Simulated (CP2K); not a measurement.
# AM1 run of CH3Cl3Si (methyltrichlorosilane)

Aim: the vertical ionisation energy of CH3Cl3Si (methyltrichlorosilane) at AM1, from 2 runs. 

The calculation is run with CP2K 2026.2.

4 further runs of the same task are left out: 3 that didn't finish, 1 set aside as unsound or not needed.

### Step 1. The system as given

CH3Cl3Si has 8 atoms, charge 0, and is taken as a singlet. As SMILES, `C[Si](Cl)(Cl)Cl`. Geometry: relaxed at PBE0-D4/def2-TZVP.

Bond lengths: C1–Si2 1.841 Å, Si2–Cl3 2.039 Å, Si2–Cl4 2.039 Å, Si2–Cl5 2.039 Å, C1–H6 1.092 Å, C1–H7 1.092 Å, C1–H8 1.092 Å. Some angles: C1–Si2–Cl3 110.7°, C1–Si2–Cl4 110.7°, C1–Si2–Cl5 110.6°, Cl3–Si2–Cl4 108.3°, Cl3–Si2–Cl5 108.3°, Cl4–Si2–Cl5 108.3°, Si2–C1–H6 110.0°, Si2–C1–H7 110.0°, Si2–C1–H8 110.0°, H6–C1–H7 109.0°.

### Step 2. A single-point energy at AM1

calc.inp reads:

```
&GLOBAL
   PROJECT calc
   RUN_TYPE ENERGY
   PRINT_LEVEL MEDIUM
&END GLOBAL

&FORCE_EVAL
   METHOD QUICKSTEP
   &DFT
      CHARGE 0
      MULTIPLICITY 1
      ! Quickstep
      &QS
         METHOD AM1
         EPS_DEFAULT 1.0E-10
         &SE
            &COULOMB
               CUTOFF [angstrom] 50
               RC_RANGE [angstrom] 0
            &END COULOMB
            &EXCHANGE
               CUTOFF [angstrom] 50
               RC_RANGE [angstrom] 0
            &END EXCHANGE
         &END SE
      &END QS
      &POISSON
         PERIODIC NONE
         POISSON_SOLVER ANALYTIC
      &END POISSON
      &SCF
         SCF_GUESS ATOMIC
         EPS_SCF 1.0E-06
         MAX_SCF 150
         ADDED_MOS 2
         &DIAGONALIZATION
            ALGORITHM STANDARD
         &END DIAGONALIZATION
         &MIXING
            METHOD DIRECT_P_MIXING
            ALPHA 0.4
         &END MIXING
      &END SCF
      ! extra output
      &PRINT
         &MOMENTS
            PERIODIC F
            REFERENCE COM
            MAX_MOMENT 1
         &END MOMENTS
         &MO ON
            ENERGIES T
            OCCUPATION_NUMBERS T
            NDIGITS 6
            &EACH
               QS_SCF 0
            &END EACH
            ADD_LAST NUMERIC
         &END MO
         &HIRSHFELD OFF
         &END HIRSHFELD
      &END PRINT
   &END DFT
   ! atoms, cell and kinds
   &SUBSYS
      ! vacuum box
      &CELL
         ABC [angstrom] 14 13.6 14.1
         PERIODIC NONE
      &END CELL
      &COORD
         C     -0.728900    -0.279600     0.686100
         Si     0.568900     0.197900    -0.528700
         Cl     2.360400    -0.640000    -0.033600
         Cl     0.065900    -0.429500    -2.402200
         Cl     0.801200     2.223000    -0.573800
         H     -0.844500    -1.365200     0.700800
         H     -0.448300     0.061100     1.684800
         H     -1.682600     0.175200     0.410800
      &END COORD
      &TOPOLOGY
         &CENTER_COORDINATES
         &END CENTER_COORDINATES
      &END TOPOLOGY
   &END SUBSYS
&END FORCE_EVAL
```

Command:

```sh
$ OMP_NUM_THREADS=1 cp2k.psmp -i calc.inp > calc.out 2>&1
```

Output:

```text
CP2K| version string:                                       CP2K version 2026.2
[...]
 GLOBAL| Method name                                                        CP2K
[...]
 GLOBAL| Run type                                                         ENERGY
[...]
                             - Atoms:                                          8
[...]
                             - Spherical basis functions:                     23
[...]
 Number of electrons:                                                         32
[...]
     1 P_Mix/Diag. 0.40E+00    0.0     0.83472641       -46.2116535179 -4.62E+01
[...]
    18 DIIS/Diag.  0.67E-07    0.0     0.00000035       -50.6945153642 -3.52E-12
  *** SCF run converged in    18 steps ***
  Core-core repulsion energy [eV]:                           2047.22696794323429
  Core Hamiltonian energy [eV]:                             -2266.56931054950974
  Two-electron integral energy [eV]:                        -2320.25114877997430
  Electronic energy [eV]:                                   -3426.69488493949711
  Total energy [eV]:                                        -1379.46791699626283
  Atomic reference energy [eV]:                              1373.26228105955988
  Heat of formation [kcal/mol]:                              -143.10537568390060
[...]
 SE_DIPOLE| Moment [Debye]          1.54718565       0.56982743      -1.44802906
 SE_DIPOLE| Derivative [a.u.]       0.00000000       0.00000000       0.00000000
 ENERGY| Total FORCE_EVAL ( QS ) energy [hartree]            -50.694515364160523
[...]
```

It took 0.28 s on 1 thread of Arm Neoverse V1, shared host.

### Step 3. The doublet cation, same level

run.inp reads:

```
&global
 project run
 run_type ENERGY
 print_level MEDIUM
&end global
&force_eval
 method QUICKSTEP
 &dft
  charge 1
  multiplicity 2
  uks T
  # Quickstep
  &qs
   method AM1
   eps_default 1.0E-10
   &se
    &coulomb
     cutoff [angstrom] 50
     rc_range [angstrom] 0
    &end coulomb
    &exchange
     cutoff [angstrom] 50
     rc_range [angstrom] 0
    &end exchange
   &end se
  &end qs
  &poisson
   periodic NONE
   poisson_solver ANALYTIC
  &end poisson
  &scf
   scf_guess ATOMIC
   eps_scf 1.0E-06
   max_scf 150
   added_mos 2
   &diagonalization
    algorithm STANDARD
   &end diagonalization
   &mixing
    method DIRECT_P_MIXING
    alpha 0.4
   &end mixing
  &end scf
  # extra output
  &print
   &moments
    periodic F
    reference COM
    max_moment 1
   &end moments
   &mo ON
    energies T
    occupation_numbers T
    ndigits 6
    &each
     qs_scf 0
    &end each
    add_last NUMERIC
   &end mo
   &hirshfeld OFF
   &end hirshfeld
  &end print
 &end dft
 &subsys
  # vacuum box
  &cell
   abc 14 13.6 14.1
   periodic NONE
  &end cell
  &coord
   C     -0.728900    -0.279600     0.686100
   Si     0.568900     0.197900    -0.528700
   Cl     2.360400    -0.640000    -0.033600
   Cl     0.065900    -0.429500    -2.402200
   Cl     0.801200     2.223000    -0.573800
   H     -0.844500    -1.365200     0.700800
   H     -0.448300     0.061100     1.684800
   H     -1.682600     0.175200     0.410800
  &end coord
  &topology
   &center_coordinates
   &end center_coordinates
  &end topology
 &end subsys
&end force_eval
```

Command:

```sh
$ OMP_NUM_THREADS=1 cp2k.psmp -i run.inp > run.out 2>&1
```

Output:

```text
CP2K| version string:                                       CP2K version 2026.2
[...]
 GLOBAL| Method name                                                        CP2K
[...]
 GLOBAL| Run type                                                         ENERGY
[...]
                             - Atoms:                                          8
[...]
                             - Spherical basis functions:                     23
[...]
 Number of electrons:                                                         16
[...]
     1 P_Mix/Diag. 0.40E+00    0.0     0.41229803       -45.6342846988 -4.56E+01
[...]
    19 DIIS/Diag.  0.20E-06    0.0     0.00000060       -50.2703237325 -1.66E-11
  *** SCF run converged in    19 steps ***
  Core-core repulsion energy [eV]:                           2047.22696794323429
  Core Hamiltonian energy [eV]:                             -2207.87658848114143
  Two-electron integral energy [eV]:                        -2414.55091027866274
  Electronic energy [eV]:                                   -3415.15204362047325
  Total energy [eV]:                                        -1367.92507567723874
  Atomic reference energy [eV]:                              1373.26228105955988
  Heat of formation [kcal/mol]:                               123.07888975920386
[...]
 SE_DIPOLE| Moment [Debye]          3.85812323       1.41989369      -3.61144989
 SE_DIPOLE| Derivative [a.u.]       0.00000000       0.00000000       0.00000000
 ENERGY| Total FORCE_EVAL ( QS ) energy [hartree]            -50.270323732456980
[...]
```

It took 0.28 s on 1 thread of Arm Neoverse V1, shared host.

### Step 4. Outcome

At AM1:

| quantity | value |
| --- | --- |
| singlet CH3Cl3Si: total energy | -50.69452 Eh |
| singlet CH3Cl3Si: dipole moment | 2.19 D |
| singlet CH3Cl3Si: HOMO energy | -11.89 eV |
| singlet CH3Cl3Si: LUMO energy | -1.15 eV |
| singlet CH3Cl3Si: HOMO–LUMO gap | 10.74 eV |
| singlet CH3Cl3Si: heat of formation | -143.1 kcal/mol |
| doublet cation: total energy | -50.27032 Eh |
| doublet cation: HOMO energy (highest over α and β) | -17.42 eV |
| doublet cation: LUMO energy (lowest over α and β) | -11.16 eV |
| doublet cation: heat of formation | 123.1 kcal/mol |
| vertical ionisation energy (to the doublet cation) | 11.543 eV |

What this shows: The vertical ionisation energy comes to 11.54 eV (266 kcal/mol).
